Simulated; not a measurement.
# ThSi2 (MoSi2 type): the equilibrium volume, part 3 of 3

Aim: the volume at which the pressure of ThSi2 (MoSi2 type) vanishes. This structure was made by substitution into a known type, so it needn't be the compound's stable form.

DFT PBE, scalar-relativistic, plane waves, PAW.

## 6. Stepping to 20.413 Å³/atom, shape and atoms relaxed (PBE, 8×8×8 mesh)

Input file input.yaml:

```yaml
crystal:
  lattice:
    - [-1.7215162527, 1.7215162527, 5.1659775499]
    - [1.7215162527, -1.7215162527, 5.1659775499]
    - [1.7215162527, 1.7215162527, -5.1659775499]
  atoms:
    - { symbol: Th, position: [0.0, 0.0, 0.0] }
    - { symbol: Si, position: [0.2955365489, 0.2955365489, 0.0] }
    - { symbol: Si, position: [0.7044634511, 0.7044634511, 0.0] }
basis:
  ecutwfc: 420
  ecutrho_ratio: 4
kpoints:
  mp_grid: { grid: [8, 8, 8] }
hamiltonian:
  xc: pbe
scf:
  occupations: { method: gaussian, width: 0.05 }
output:
  forces: true
  stress: true
  eigenvalues: true
relax:
  f_tol: 0.01
  max_steps: 40
  cell: { stress_tol: 0.1, fix: [volume] }
```

Launch:

```
$ dft run input.yaml --threads 2 --pin off --max-ram 2662MiB --backend cpu --events-out ev --progress --plain --runs-dir out
```

What it wrote (excerpt; [...] marks lines left out):

```text
Warning: RAYON_NUM_THREADS=2 ignored (pool sized by the plan → 2); use --threads N
[...]
Pseudopotentials: kind: paw
Pseudopotential: Th, paw, valence charge 12, recommended cutoff 420 eV (normal), Th.paw
Pseudopotential: Si, paw, valence charge 4, recommended cutoff 420 eV (normal), Si.paw
Functional definition: PBE
[...]
Crystal: 3 atoms, lattice volume = 61.240 Å³
[...]
  cell:  # Å, volume = 61.2399 Å³
    - [-1.7202774130094913, 1.7202774130094913, 5.173420677806588]
    - [1.7202774130094913, -1.7202774130094913, 5.173420677806588]
    - [1.7202774130094913, 1.7202774130094913, -5.173420677806588]
  atoms:
    - { symbol: Th, position: [-2.097598138966209e-35, -1.4562904644075096e-36, -1.951969092525458e-35] }
    - { symbol: Si, position: [0.2956150737058453, 0.2956150737058453, 4.52765794454514e-35] }
    - { symbol: Si, position: [0.7043849262941545, 0.7043849262941545, 1.6682505783598862e-34] }
```

It took 28 s on 2 threads of an x86-64 CPU, shared host; peak memory 0.4 GiB.

Step by step:

```csv
step,energy from step 1 (meV/atom),largest force component (eV/Å),pressure (GPa),volume (Å³/atom)
1,0.0,0.016,0.06,20.413
2,0.0,0.027,-0.08,20.413
3,0.0,0.001,0.00,20.413
4,0.0,0.001,0.00,20.413
```

Step 1 is the start. Step 2 was tried and not accepted. Step 4 repeats the geometry before it on a plane-wave basis chosen anew for the final cell, which leaves the energy as it was. The run keeps the 16 symmetry operations that it found, so it can't reach a distortion that breaks them.

Result: volume 20.413 Å³/atom, pressure 0.00 GPa, a metal on this mesh.

## 7. The same volume on a finer mesh, shape and atoms relaxed

Input file input.yaml:

```yaml
crystal:
  lattice:
    - [-1.720277413, 1.720277413, 5.1734206778]
    - [1.720277413, -1.720277413, 5.1734206778]
    - [1.720277413, 1.720277413, -5.1734206778]
  atoms:
    - { symbol: Th, position: [0.0, 0.0, 0.0] }
    - { symbol: Si, position: [0.2956150737, 0.2956150737, 0.0] }
    - { symbol: Si, position: [0.7043849263, 0.7043849263, 0.0] }
basis:
  ecutwfc: 420
  ecutrho_ratio: 4
kpoints:
  mp_grid: { grid: [14, 14, 14] }
hamiltonian:
  xc: pbe
scf:
  occupations: { method: gaussian, width: 0.05 }
output:
  forces: true
  stress: true
  eigenvalues: true
relax:
  f_tol: 0.01
  max_steps: 40
  cell: { stress_tol: 0.1, fix: [volume] }
```

Launch:

```
$ dft run input.yaml --threads 2 --pin off --max-ram 2662MiB --backend cpu --events-out ev --progress --plain --runs-dir out
```

What it wrote (excerpt; [...] marks lines left out):

```text
Warning: RAYON_NUM_THREADS=2 ignored (pool sized by the plan → 2); use --threads N
[...]
Pseudopotentials: kind: paw
Pseudopotential: Th, paw, valence charge 12, recommended cutoff 420 eV (normal), Th.paw
Pseudopotential: Si, paw, valence charge 4, recommended cutoff 420 eV (normal), Si.paw
Functional definition: PBE
[...]
Crystal: 3 atoms, lattice volume = 61.240 Å³
[...]
  cell:  # Å, volume = 61.2399 Å³
    - [-1.7231430205852492, 1.7231430205852492, 5.15622806373642]
    - [1.7231430205852492, -1.7231430205852492, 5.15622806373642]
    - [1.7231430205852492, 1.7231430205852492, -5.15622806373642]
  atoms:
    - { symbol: Th, position: [-4.4315368201214697e-35, -4.2566077351166735e-35, -8.688144555238143e-35] }
    - { symbol: Si, position: [0.29534662619827395, 0.29534662619827395, 3.260649164834593e-35] }
    - { symbol: Si, position: [0.7046533738017259, 0.7046533738017259, 5.312889027055467e-35] }
```

Wall time 77 s (2 threads of an x86-64 CPU, shared host); peak memory 0.54 GiB.

The steps of the relaxation:

```
step  energy from step 1 (meV/atom)  largest force component (eV/Å)  pressure (GPa)  volume (Å³/atom)
   1                            0.0                           0.034            0.06            20.413
   2                           -0.1                           0.026            0.32            20.413
   3                           -0.2                           0.001            0.20            20.413
   4                           -0.2                           0.001            0.20            20.413
```

Step 1 is the start. Step 4 repeats the geometry before it on a plane-wave basis chosen anew for the final cell, which leaves the energy as it was.

Read off: volume 20.413 Å³/atom, pressure 0.20 GPa, a metal on this mesh.

## 8. Stepping to 20.495 Å³/atom, shape and atoms relaxed

Input file input.yaml:

```yaml
crystal:
  lattice:
    - [-1.725437488, 1.725437488, 5.1630938882]
    - [1.725437488, -1.725437488, 5.1630938882]
    - [1.725437488, 1.725437488, -5.1630938882]
  atoms:
    - { symbol: Th, position: [0.0, 0.0, 0.0] }
    - { symbol: Si, position: [0.2953466262, 0.2953466262, 0.0] }
    - { symbol: Si, position: [0.7046533738, 0.7046533738, 0.0] }
basis:
  ecutwfc: 420
  ecutrho_ratio: 4
kpoints:
  mp_grid: { grid: [14, 14, 14] }
hamiltonian:
  xc: pbe
scf:
  occupations: { method: gaussian, width: 0.05 }
output:
  forces: true
  stress: true
  eigenvalues: true
relax:
  f_tol: 0.01
  max_steps: 40
  cell: { stress_tol: 0.1, fix: [volume] }
```

Launch:

```
$ dft run input.yaml --threads 2 --pin off --max-ram 2662MiB --backend cpu --events-out ev --progress --plain --runs-dir out
```

What it wrote (excerpt; [...] marks lines left out):

```text
Warning: RAYON_NUM_THREADS=2 ignored (pool sized by the plan → 2); use --threads N
[...]
Pseudopotentials: kind: paw
Pseudopotential: Th, paw, valence charge 12, recommended cutoff 420 eV (normal), Th.paw
Pseudopotential: Si, paw, valence charge 4, recommended cutoff 420 eV (normal), Si.paw
Functional definition: PBE
[...]
Crystal: 3 atoms, lattice volume = 61.485 Å³
[...]
  cell:  # Å, volume = 61.4849 Å³
    - [-1.7263837848027286, 1.7263837848027286, 5.157435262082626]
    - [1.7263837848027286, -1.7263837848027286, 5.157435262082626]
    - [1.7263837848027286, 1.7263837848027286, -5.157435262082626]
  atoms:
    - { symbol: Th, position: [-6.99969305202444e-21, -6.999693052024564e-21, -8.720297197185552e-35] }
    - { symbol: Si, position: [0.2952426719543694, 0.2952426719543694, 4.5345545425364866e-35] }
    - { symbol: Si, position: [0.7047573280456308, 0.7047573280456308, 4.185742654649065e-35] }
```

It took 58 s on 2 threads of an x86-64 CPU, shared host; peak memory 0.54 GiB.

The steps of the relaxation:

```
step  energy from step 1 (meV/atom)  largest force component (eV/Å)  pressure (GPa)  volume (Å³/atom)
   1                            0.0                           0.008           -0.20            20.495
   2                            0.0                           0.005           -0.15            20.495
   3                            0.0                           0.005           -0.15            20.495
```

Step 1 is the start. Step 3 repeats the geometry before it on a plane-wave basis chosen anew for the final cell, which leaves the energy as it was. The run keeps the 16 symmetry operations that it found, so it can't reach a distortion that breaks them.

This gives: volume 20.495 Å³/atom, pressure -0.15 GPa, a metal on this mesh.

## 9. Stepping to 20.460 Å³/atom, shape and atoms relaxed

Input file input.yaml:

```yaml
crystal:
  lattice:
    - [-1.7254020132, 1.7254020132, 5.1545022968]
    - [1.7254020132, -1.7254020132, 5.1545022968]
    - [1.7254020132, 1.7254020132, -5.1545022968]
  atoms:
    - { symbol: Th, position: [0.0, 0.0, 0.0] }
    - { symbol: Si, position: [0.295242672, 0.295242672, 0.0] }
    - { symbol: Si, position: [0.704757328, 0.704757328, 0.0] }
basis:
  ecutwfc: 420
  ecutrho_ratio: 4
kpoints:
  mp_grid: { grid: [14, 14, 14] }
hamiltonian:
  xc: pbe
scf:
  occupations: { method: gaussian, width: 0.05 }
output:
  forces: true
  stress: true
  eigenvalues: true
relax:
  f_tol: 0.01
  max_steps: 40
  cell: { stress_tol: 0.1, fix: [volume] }
```

Launch:

```
$ dft run input.yaml --threads 2 --pin off --max-ram 2662MiB --backend cpu --events-out ev --progress --plain --runs-dir out
```

What it wrote (excerpt; [...] marks lines left out):

```text
Warning: RAYON_NUM_THREADS=2 ignored (pool sized by the plan → 2); use --threads N
[...]
Pseudopotentials: kind: paw
Pseudopotential: Th, paw, valence charge 12, recommended cutoff 420 eV (normal), Th.paw
Pseudopotential: Si, paw, valence charge 4, recommended cutoff 420 eV (normal), Si.paw
Functional definition: PBE
[...]
Crystal: 3 atoms, lattice volume = 61.380 Å³
[...]
  cell:  # Å, volume = 61.3801 Å³
    - [-1.7242705965459444, 1.7242705965459444, 5.161268987727291]
    - [1.7242705965459444, -1.7242705965459444, 5.161268987727291]
    - [1.7242705965459444, 1.7242705965459444, -5.161268987727291]
  atoms:
    - { symbol: Th, position: [-7.011360231349521e-21, -7.011360231349565e-21, 3.313781065895193e-35] }
    - { symbol: Si, position: [0.2953529982169229, 0.2953529982169229, -1.1336619435957236e-35] }
    - { symbol: Si, position: [0.7046470017830773, 0.7046470017830773, -2.1801191222994692e-35] }
```

Wall time 50 s (2 threads of an x86-64 CPU, shared host); peak memory 0.54 GiB.

Step by step:

```
step  energy from step 1 (meV/atom)  largest force component (eV/Å)  pressure (GPa)  volume (Å³/atom)
   1                            0.0                           0.008            0.02            20.460
   2                            0.0                           0.006           -0.04            20.460
   3                            0.0                           0.006           -0.04            20.460
```

Step 1 is the start. Step 3 repeats the geometry before it on a plane-wave basis chosen anew for the final cell, which leaves the energy as it was.

This gives: volume 20.460 Å³/atom, pressure -0.04 GPa, a metal on this mesh.

## 10. The way to zero pressure

```csv
step,level,mesh,relaxed,volume (Å³/atom),pressure (GPa)
2,PBE,8×8×8,nothing,22.916,-3.60
3,PBE,8×8×8,"shape, atoms",22.916,-8.53
4,PBE,8×8×8,"shape, atoms",21.770,-5.37
5,PBE,8×8×8,"shape, atoms",20.681,-1.22
6,PBE,8×8×8,"shape, atoms",20.413,0.00
7,PBE,14×14×14,"shape, atoms",20.413,0.20
8,PBE,14×14×14,"shape, atoms",20.495,-0.15
9,PBE,14×14×14,"shape, atoms",20.460,-0.04
```

How the cell compares, before and after:

| cell as typed | before | after | change |
| --- | --- | --- | --- |
| a (Å) | 5.413 | 5.708 | +5.5 % |
| b (Å) | 5.413 | 5.708 | +5.5 % |
| c (Å) | 5.413 | 5.708 | +5.5 % |
| α (°) | 138.56 | 144.84 | +6.27° |
| β (°) | 138.56 | 144.84 | +6.27° |
| γ (°) | 60.04 | 50.58 | -9.46° |
| volume (Å³/atom) | 22.916 | 20.460 | -10.7 % |
| shortest distance (Å) | 3.088 | 2.612 | -15.4 % |
| space group | I4/mmm | I4/mmm | same |

## 11. Outcome

What follows sums up all 3 parts. Changes of volume or cell count from the first structure of part 1.

| quantity | value |
| --- | --- |
| volume | 20.460 Å³/atom |
| pressure | -0.04 GPa |
| conventional cell | a = 3.449 Å, b = 3.449 Å, c = 10.323 Å, α = 90.00°, β = 90.00°, γ = 90.00° |
| gap on the mesh | none (metal) |

**Reading.** From the first run shown, the volume went from 22.92 to 20.46 Å³/atom (-10.7 %) in 8 runs, where the pressure is zero within 0.04 GPa. Relaxing shape and atoms at fixed volume gained 242 meV/atom in step 3. Spin–orbit coupling is left out, though the cell holds Th; in elements this heavy it can shift levels and gaps by tenths of an eV.
